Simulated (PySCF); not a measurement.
# C₇H₉NO: runs on many settings, part 2 of 2

PySCF 2.14.0. Atoms count from 0.

### Step 5. Nuclear shieldings: B3LYP/pcSseg-1

The job: settings as JSON, then the geometry in Å.

```
{"job": {"kind": "nmr", "xc": "B3LYP", "basis": "pcSseg-1", "pop": true, "scf": {"guess": "vsap"}}, "charge": 0, "multiplicity": 1}
N      2.830416    -0.675330    -0.518554
C      2.157139     0.399967    -0.031513
O      2.738502     1.368708     0.413026
C      0.673771     0.294571    -0.084158
C     -0.062755     1.032152     0.757437
C     -1.556124     0.976228     0.737958
C     -2.044969    -0.407440     0.306308
C     -1.274195    -0.897061    -0.883848
C      0.007874    -0.579753    -1.044022
H      3.833939    -0.675075    -0.443662
H      2.365265    -1.533871    -0.750983
H      0.424062     1.715142     1.437254
H     -1.912810     1.734762     0.029838
H     -1.962127     1.230656     1.717940
H     -1.900980    -1.119432     1.128581
H     -3.112740    -0.377743     0.085166
H     -1.782584    -1.550185    -1.577451
H      0.569557    -0.929980    -1.897638
```

Method: GIAO B3LYP/pcSseg-1 NMR shielding, non-relativistic, gas phase.

Output:

```text
final grid: 149008 points
cycle   1  E = -398.8199931928  dE =  1.641e+00  |g| = 3.495e+00  |ddm| = 8.347e+00
cycle   2  E = -393.3036247381  dE =  5.516e+00  |g| = 5.732e+00  |ddm| = 9.498e+00
cycle   3  E = -400.8990913096  dE = -7.595e+00  |g| = 2.410e+00  |ddm| = 5.482e+00
cycle   4  E = -402.0588362960  dE = -1.160e+00  |g| = 3.773e-01  |ddm| = 2.097e+00
cycle   5  E = -402.0694238633  dE = -1.059e-02  |g| = 3.108e-01  |ddm| = 5.778e-01
cycle   6  E = -402.0897878001  dE = -2.036e-02  |g| = 8.878e-02  |ddm| = 3.207e-01
cycle   7  E = -402.0917487723  dE = -1.961e-03  |g| = 2.858e-02  |ddm| = 1.249e-01
cycle   8  E = -402.0919019107  dE = -1.531e-04  |g| = 1.163e-02  |ddm| = 2.948e-02
cycle   9  E = -402.0919310244  dE = -2.911e-05  |g| = 2.921e-03  |ddm| = 1.164e-02
cycle  10  E = -402.0919329187  dE = -1.894e-06  |g| = 9.411e-04  |ddm| = 3.368e-03
cycle  11  E = -402.0919331040  dE = -1.853e-07  |g| = 2.918e-04  |ddm| = 9.370e-04
cycle  12  E = -402.0919331177  dE = -1.366e-08  |g| = 1.758e-04  |ddm| = 4.598e-04
cycle  13  E = -402.0919331251  dE = -7.414e-09  |g| = 3.278e-05  |ddm| = 1.985e-04
cycle  14  E = -402.0919331252  dE = -1.490e-10  |g| = 2.179e-05  |ddm| = 4.731e-05
converged SCF energy = -402.0919331252

GIAO shielding tensors (ppm)
atom      isotropic    diamagn.    paramagn.     s11        s22        s33       span
  0 N      152.774     322.807    -170.033     66.332    156.443    235.548    169.215
  1 C       12.681     242.544    -229.863    -80.208     26.034     92.215    172.423
  2 O      -70.363     401.740    -472.103   -346.759   -194.148    329.820    676.579
  3 C       43.660     260.725    -217.065    -67.004     51.503    146.482    213.485
  4 C       36.965     252.553    -215.587    -67.217     21.259    156.854    224.071
  5 C      154.259     248.222     -93.963    141.412    156.195    165.170     23.759
  6 C      155.325     247.484     -92.159    142.454    158.114    165.407     22.953
  7 C       45.717     255.431    -209.714    -60.030     43.721    153.461    213.492
  8 C       51.500     252.546    -201.046    -64.575     65.148    153.928    218.503
  9 H       27.363      28.639      -1.276     23.452     23.621     35.017     11.565
 10 H       26.969      34.523      -7.554     21.468     27.631     31.808     10.340
 11 H       24.728      32.863      -8.135     22.353     23.654     28.179      5.826
 12 H       29.429      29.780      -0.351     25.159     27.768     35.361     10.202
 13 H       29.482      29.358       0.124     25.338     28.079     35.028      9.690
 14 H       29.563      30.343      -0.780     25.513     27.851     35.325      9.812
 15 H       29.667      28.889       0.778     25.602     28.181     35.217      9.615
 16 H       25.711      31.214      -5.503     23.728     25.722     27.681      3.953
 17 H       25.601      33.299      -7.697     23.238     24.264     29.302      6.064
```

Wall time 39 s (1 thread of Arm Neoverse V1, shared host); peak memory 0.87 GiB.

Key values: δ C1 169.2, C4 145.0, C3 138.3, C7 136.2, H11 7.10, H17 6.23 ppm.

### Step 6. Indirect couplings: M06-2X/6-31G*

The job: settings as JSON, then the geometry in Å.

```
{"job": {"kind": "j", "xc": "M06-2X", "basis": "6-31G*", "scf": {"max_cycle": 85}}, "charge": 0, "multiplicity": 1}
N      2.264333    -0.540264    -0.414843
C      1.725711     0.319974    -0.025210
O      2.190802     1.094966     0.330421
C      0.539017     0.235657    -0.067326
C     -0.050204     0.825722     0.605950
C     -1.244899     0.780982     0.590366
C     -1.635975    -0.325952     0.245046
C     -1.019356    -0.717649    -0.707078
C      0.006299    -0.463802    -0.835218
H      3.067151    -0.540060    -0.354930
H      1.892212    -1.227097    -0.600786
H      0.339250     1.372114     1.149803
H     -1.530248     1.387810     0.023870
H     -1.569702     0.984525     1.374352
H     -1.520784    -0.895546     0.902865
H     -2.490192    -0.302194     0.068133
H     -1.426067    -1.240148    -1.261961
H      0.455646    -0.743984    -1.518110
```

With the program's defaults for keys left out, this is: M06-2X/6-31G*.

Output:

```text
NotImplementedError: meta-GGA kernel
```


Diagnosis: This response code has no terms for the kinetic-energy density, so it refuses meta-GGA functionals here. Besides, the coordinates were scaled in this input. The remedy is to take a GGA or a hybrid, or another code, and undo the other change.

### Step 7. Run by run: NMR shifts

Shifts (ppm) of some atoms, chosen among heavy atoms and hydrogens apart, with basis size and wall time:

```csv
run,C3,C5,C6,H17,H16,N0,O2,functions,time
PBE0/pcSseg-1,136.9,26.4,25.3,6.33,6.21,111.0,401.7,198,31 s
B3LYP/pcSseg-1,138.3,27.7,26.6,6.23,6.12,113.0,406.1,198,39 s
```

### Step 8. Results

The summary covers parts 1 to 2.

| quantity | value |
| --- | --- |
| 13C shifts against TMS (PBE0/pcSseg-1) | 168.3, 144.7, 136.9, 135.7, 129.7, 26.4, 25.3 ppm |
| 1H shifts against TMS (PBE0/pcSseg-1, means over atoms taken as alike) | 7.18, 6.33, 6.21, 4.93, 4.54, 2.39, 2.22 ppm |
| 15N shifts against NH3 (PBE0/pcSseg-1) | 111.0 ppm |
| 17O shifts against H2O (PBE0/pcSseg-1) | 401.7 ppm |
| lowest singlet (PBE0/def2-SVPD) | 4.44 eV (279 nm), f = 0.041 |
| brightest single state of those computed | state 4, 5.73 eV, f = 0.077 |
| lowest triplet | 2.71 eV |
| largest coupling of the table (PBE0/6-31++G**) | 1J(C,H) C4–H11, 176.5 Hz |
| range of the shift of O2 | 401.7 to 406.1 ppm |
| property runs in this session | 5, of which 1 failed and 0 gave unsound results |

**Reading.** Single values in the summary come from the first sound run of each kind (PBE0/pcSseg-1; PBE0/def2-SVPD; PBE0/6-31++G**), which need not be the best level. The most deshielded carbon is C1 (amide carbonyl carbon), at 168.3 ppm: it is a carbonyl in resonance with an O or N lone pair, the region of acids, esters and amides. H11 (hydrogen on a β carbon of a C=C–C=O unit) lies farthest downfield among hydrogen, at 7.18 ppm; olefinic region. At PBE0/pcSseg-1: Shielding is most anisotropic at O2 (span 681 ppm, paramagnetic term -466 ppm). The lowest singlet, at 4.44 eV, is HOMO→LUMO 0.79, HOMO−1→LUMO 0.17 and is weak; of the 6 states computed, the strongest absorption comes from state 4 at 5.73 eV. The lowest triplet lies 1.73 eV below the lowest singlet (triplets in Tamm-Dancoff, singlets in full TDDFT). In the run at PBE0/6-31++G**, the largest coupling of the table is C4–H11, 176.5 Hz, of which the Fermi-contact term gives 175.9 Hz. Couplings across rotatable bonds belong to this one conformer; where others are populated, the observed values are averages. Across the 2 runs the shift of O2 moves most, between 401.7 (PBE0/pcSseg-1) and 406.1 ppm (B3LYP/pcSseg-1). Couplings from bases without tight functions are rough.
